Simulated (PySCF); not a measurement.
# CH3NOSi (SMILES O=C=N[SiH3]): levels of theory compared

Aim: a comparison of 5 runs (HF/STO-3G, HF/def2-SVP, B3LYP/6-31G*, PBE0/6-311G**, CAM-B3LYP/aug-cc-pVDZ) of CH3NOSi. 

The results are computed with PySCF 2.14.0.

**1. The molecule**

CH3NOSi has 7 atoms, charge 0, and is taken as a singlet. SMILES: `O=C=N[SiH3]`. The coordinates come from a PBE0-D4/def2-TZVP relaxation.

Bond lengths: O1–C2 1.165 Å, C2–N3 1.190 Å, N3–Si4 1.705 Å, Si4–H5 1.482 Å, Si4–H6 1.482 Å, Si4–H7 1.482 Å. Angles: O1–C2–N3 180.0°, C2–N3–Si4 179.9°, N3–Si4–H5 108.9°, N3–Si4–H6 108.9°, N3–Si4–H7 108.9°, H5–Si4–H6 110.0°, H5–Si4–H7 110.0°, H6–Si4–H7 110.0°.

**2. Energy and gradient at HF/STO-3G (run 1)**

The input, geometry.xyz:

```xyz
7
CH3NOSi
O      1.158900    -2.416100     1.429200
C      0.716600    -1.490800     0.876400
N      0.264700    -0.545500     0.311400
Si    -0.383100     0.810100    -0.495400
H      0.728400     1.598400    -1.077200
H     -1.134700     1.634700     0.479400
H     -1.289500     0.341100    -1.569500
```

The input, job.py:

```python
import pyscf.grad
from pyscf import gto

mol = gto.M(
    atom='geometry.xyz',
    max_memory=1860,
    basis='sto-3g',
    verbose=3,
)

mf = mol.RHF()
mf.conv_tol = 1e-10
mf.kernel()
if not mf.converged:
    mf = mf.newton().run(mf.mo_coeff, mf.mo_occ)

etot = mf.e_tot
print(f'total energy: {etot:.8f} hartree')
grad = mf.Gradients().kernel()
mf.analyze()
```

Started as:

```sh
$ OMP_NUM_THREADS=1 python job.py
```

Log:

```text
converged SCF energy = -452.322435178742
total energy: -452.32243518 hartree
--------------- RHF gradients ---------------
         x                y                z
0 O    -0.0279003353     0.0583665802    -0.0348561579
1 C     0.0295134011    -0.0617399559     0.0368597300
2 N     0.0011505263    -0.0024034760     0.0014294499
3 Si     0.0085170114    -0.0178925617     0.0106960446
4 H     0.0225989957     0.0161881740    -0.0119391115
5 H    -0.0153604479     0.0169124240     0.0197713372
6 H    -0.0185191513    -0.0094311845    -0.0219612923
----------------------------------------------
**** MO energy ****
MO #1   energy= -68.0487462026153  occ= 2
MO #2   energy= -20.2839663759371  occ= 2
MO #3   energy= -15.2698607962316  occ= 2
MO #4   energy= -11.1889142132544  occ= 2
MO #5   energy= -6.02154948939443  occ= 2
MO #6   energy= -4.04719279468237  occ= 2
MO #7   energy= -4.04719242139532  occ= 2
MO #8   energy= -4.04718463477155  occ= 2
MO #9   energy= -1.36437298353365  occ= 2
MO #10  energy= -1.14103182322403  occ= 2
MO #11  energy= -0.76547744216133  occ= 2
MO #12  energy= -0.595333460488768 occ= 2
MO #13  energy= -0.563472029737344 occ= 2
MO #14  energy= -0.563471138472936 occ= 2
MO #15  energy= -0.543583255265369 occ= 2
MO #16  energy= -0.457071992867336 occ= 2
MO #17  energy= -0.45704336157788  occ= 2
MO #18  energy= -0.300221170831992 occ= 2
MO #19  energy= -0.300217126194798 occ= 2
MO #20  energy= 0.371506257712966  occ= 0
MO #21  energy= 0.371509438091265  occ= 0
MO #22  energy= 0.454691670104926  occ= 0
MO #23  energy= 0.492749028945104  occ= 0
MO #24  energy= 0.574946645935904  occ= 0
MO #25  energy= 0.575011666584538  occ= 0
MO #26  energy= 0.737306888935559  occ= 0
MO #27  energy= 1.49602218800408   occ= 0
 ** Mulliken atomic charges  **
charge of    0O =     -0.20957
charge of    1C =      0.28473
charge of    2N =     -0.43206
charge of    3Si =      0.76254
charge of    4H =     -0.13522
charge of    5H =     -0.13521
charge of    6H =     -0.13521
Dipole moment(X, Y, Z, Debye): -1.05433,  2.20593, -1.31357
```

Wall time 0.94 s (1 thread of Arm Neoverse V2, shared host); peak memory 0.12 GiB.

**3. Energy and gradient at HF/def2-SVP (run 2)**

The input, calc.py:

```python
import pyscf.grad
from pyscf import gto

molecule = gto.M(
    atom='''
O        1.158900      -2.416100       1.429200
C        0.716600      -1.490800       0.876400
N        0.264700      -0.545500       0.311400
Si      -0.383100       0.810100      -0.495400
H        0.728400       1.598400      -1.077200
H       -1.134700       1.634700       0.479400
H       -1.289500       0.341100      -1.569500
''',
    verbose=4,
    basis='def2-svp',
    max_memory=1860,
)

hf = molecule.RHF()
hf.conv_tol = 1e-10
hf.kernel()
if not hf.converged:
    hf = hf.newton().run(hf.mo_coeff, hf.mo_occ)

etot = hf.e_tot
print('E(%s) = %.9f' % ('HF', etot))
grad = hf.Gradients().kernel()
hf.analyze()
```

Started as:

```sh
$ OMP_NUM_THREADS=1 python calc.py
```

Log:

```text
PySCF version 2.14.0

[... 82 lines left out ...]
Two-electron Energy =                  309.204216091374974
[... 8 lines left out ...]
MO #5   energy= -6.1684675108695   occ= 2
[... 6 lines left out ...]
MO #12  energy= -0.721890312668648 occ= 2
[... 6 lines left out ...]
MO #19  energy= -0.441462393213508 occ= 2
[... 6 lines left out ...]
MO #26  energy= 0.261720649386602  occ= 0
[... 6 lines left out ...]
MO #33  energy= 0.625447496228625  occ= 0
[... 6 lines left out ...]
MO #40  energy= 0.994335170444471  occ= 0
[... 6 lines left out ...]
MO #47  energy= 1.38665353842896   occ= 0
[... 6 lines left out ...]
MO #54  energy= 1.7992232162579    occ= 0
[... 6 lines left out ...]
MO #61  energy= 2.00148137399452   occ= 0
[... 6 lines left out ...]
MO #68  energy= 2.91413581726154   occ= 0
[... 6 lines left out ...]
MO #75  energy= 4.25359447524193   occ= 0
[... 46 lines left out ...]
pop of  3 Si 3s           0.97676
pop of  3 Si 4s           0.00598
pop of  3 Si 2px          1.99999
pop of  3 Si 2py          1.99998
pop of  3 Si 2pz          1.99999
pop of  3 Si 3px          0.75971
pop of  3 Si 3py          0.61301
pop of  3 Si 3pz          0.73579
pop of  3 Si 4px          0.01167
pop of  3 Si 4py          0.01114
pop of  3 Si 4pz          0.01158
pop of  3 Si 3dxy         0.01260
pop of  3 Si 3dyz         0.01219
pop of  3 Si 3dz^2        0.00449
pop of  3 Si 3dxz         0.01335
pop of  3 Si 3dx2-y2      0.00552
pop of  4 H 1s            1.13466
pop of  4 H 2s            0.00281
pop of  4 H 2px           0.00318
pop of  4 H 2py           0.00146
pop of  4 H 2pz           0.00082
pop of  5 H 1s            1.13467
pop of  5 H 2s            0.00281
pop of  5 H 2px           0.00137
pop of  5 H 2py           0.00160
pop of  5 H 2pz           0.00250
pop of  6 H 1s            1.13466
pop of  6 H 2s            0.00281
pop of  6 H 2px           0.00198
pop of  6 H 2py           0.00072
pop of  6 H 2pz           0.00277
 ** Mulliken atomic charges  **
charge of    0O =     -0.43655
charge of    1C =      0.63610
charge of    2N =     -0.59708
charge of    3Si =      0.82635
charge of    4H =     -0.14294
charge of    5H =     -0.14295
charge of    6H =     -0.14293
Dipole moment(X, Y, Z, Debye): -0.87921,  1.83932, -1.09556
```

Wall time 2.5 s (1 thread of Arm Neoverse V2, shared host); peak memory 0.15 GiB.

Runs 3 to 4 aren't shown in full; the table further down has their settings and results.

**4. Energy and forces at CAM-B3LYP/aug-cc-pVDZ (run 5)**

The input, start.xyz:

```xyz
7
CH3NOSi
O      1.158900    -2.416100     1.429200
C      0.716600    -1.490800     0.876400
N      0.264700    -0.545500     0.311400
Si    -0.383100     0.810100    -0.495400
H      0.728400     1.598400    -1.077200
H     -1.134700     1.634700     0.479400
H     -1.289500     0.341100    -1.569500
```

The input, run.py:

```python
from pyscf import gto, dft

system = gto.M(
    atom='start.xyz',
    max_memory=1860,
    basis='aug-cc-pvdz',
    verbose=4,
)

mf = dft.RKS(system)
mf.xc = 'cam-b3lyp'
mf.conv_tol = 1e-10
mf.grids.level = 5
mf.kernel()
if not mf.converged:
    mf = mf.newton().run(mf.mo_coeff, mf.mo_occ)

energy = mf.e_tot
print(f'total energy: {energy:.8f} hartree')
grad = mf.nuc_grad_method().kernel()
dip = mf.dip_moment()
pop, q = mf.mulliken_pop()
```

Started as:

```sh
$ OMP_NUM_THREADS=1 python run.py
```

Log:

```text
PySCF version 2.14.0

[... 75 lines left out ...]
converged SCF energy = -459.358764597329
total energy: -459.35876460 hartree
[... 14 lines left out ...]
Dipole moment(X, Y, Z, Debye): -0.88319,  1.84767, -1.10105
[... 92 lines left out ...]
pop of  3 Si 4dxy         0.02231
pop of  3 Si 4dyz         0.01709
pop of  3 Si 4dz^2       -0.00107
pop of  3 Si 4dxz         0.03964
pop of  3 Si 4dx2-y2     -0.00512
pop of  4 H 1s            0.73803
pop of  4 H 2s           -0.06238
pop of  4 H 3s            0.01833
pop of  4 H 2px           0.00541
pop of  4 H 2py           0.00297
pop of  4 H 2pz           0.00210
pop of  4 H 3px          -0.01924
pop of  4 H 3py           0.00550
pop of  4 H 3pz           0.00219
pop of  5 H 1s            0.73806
pop of  5 H 2s           -0.06233
pop of  5 H 3s            0.01832
pop of  5 H 2px           0.00299
pop of  5 H 2py           0.00320
pop of  5 H 2pz           0.00430
pop of  5 H 3px           0.00128
pop of  5 H 3py           0.00572
pop of  5 H 3pz          -0.01854
pop of  6 H 1s            0.73805
pop of  6 H 2s           -0.06252
pop of  6 H 3s            0.01833
pop of  6 H 2px           0.00395
pop of  6 H 2py           0.00137
pop of  6 H 2pz           0.00516
pop of  6 H 3px           0.00074
pop of  6 H 3py          -0.01379
pop of  6 H 3pz           0.00150
 ** Mulliken atomic charges  **
charge of    0O =     -0.30121
charge of    1C =      0.03623
charge of    2N =     -0.08230
charge of    3Si =     -0.57400
charge of    4H =      0.30708
charge of    5H =      0.30700
charge of    6H =      0.30720
```

Wall time 60 s (1 thread of Arm Neoverse V2, shared host); peak memory 1.3 GiB.

**5. All runs side by side**

| run | level | Cartesian functions | integration grid | energy (Eh) | dipole moment (D) | HOMO energy (eV) | LUMO energy (eV) | wall time |
| --- | --- | --- | --- | --- | --- | --- | --- | --- |
| 1 | HF/STO-3G | no | – | -452.322435 | 2.78 | -8.17 | 10.11 | 0.94 s |
| 2 | HF/def2-SVP | no | – | -457.680599 | 2.31 | -12.01 | 4.04 | 2.5 s |
| 3 | B3LYP/6-31G* (Cartesian functions) | yes | 5 | -459.409060 | 2.07 | -8.19 | 0.31 | 16 s |
| 4 | PBE0/6-311G** | no | 5 | -459.147459 | 2.16 | -8.60 | 0.21 | 23 s |
| 5 | CAM-B3LYP/aug-cc-pVDZ | no | 5 | -459.358765 | 2.33 | -10.02 | 0.21 | 60 s |

**6. Summary of results**

```
                       quantity          value
            run 5: total energy  -459.35876 Eh
           run 5: dipole moment         2.33 D
             run 5: HOMO energy      -10.02 eV
             run 5: LUMO energy        0.21 eV
           run 5: HOMO–LUMO gap       10.24 eV
run 5: largest force on an atom     0.846 eV/Å
```

The dipole moment (its size) runs from 2.07 D (B3LYP/6-31G*) to 2.78 D (HF/STO-3G). The two ends differ in method and basis. The HOMO–LUMO gap runs from 8.50 eV (B3LYP/6-31G*) to 18.28 eV (HF/STO-3G). Totals of different functionals can't be ranked against each other. In run 1 the basis is minimal, so the values are rough. All runs together took 1.7 min, the longest 60 s.
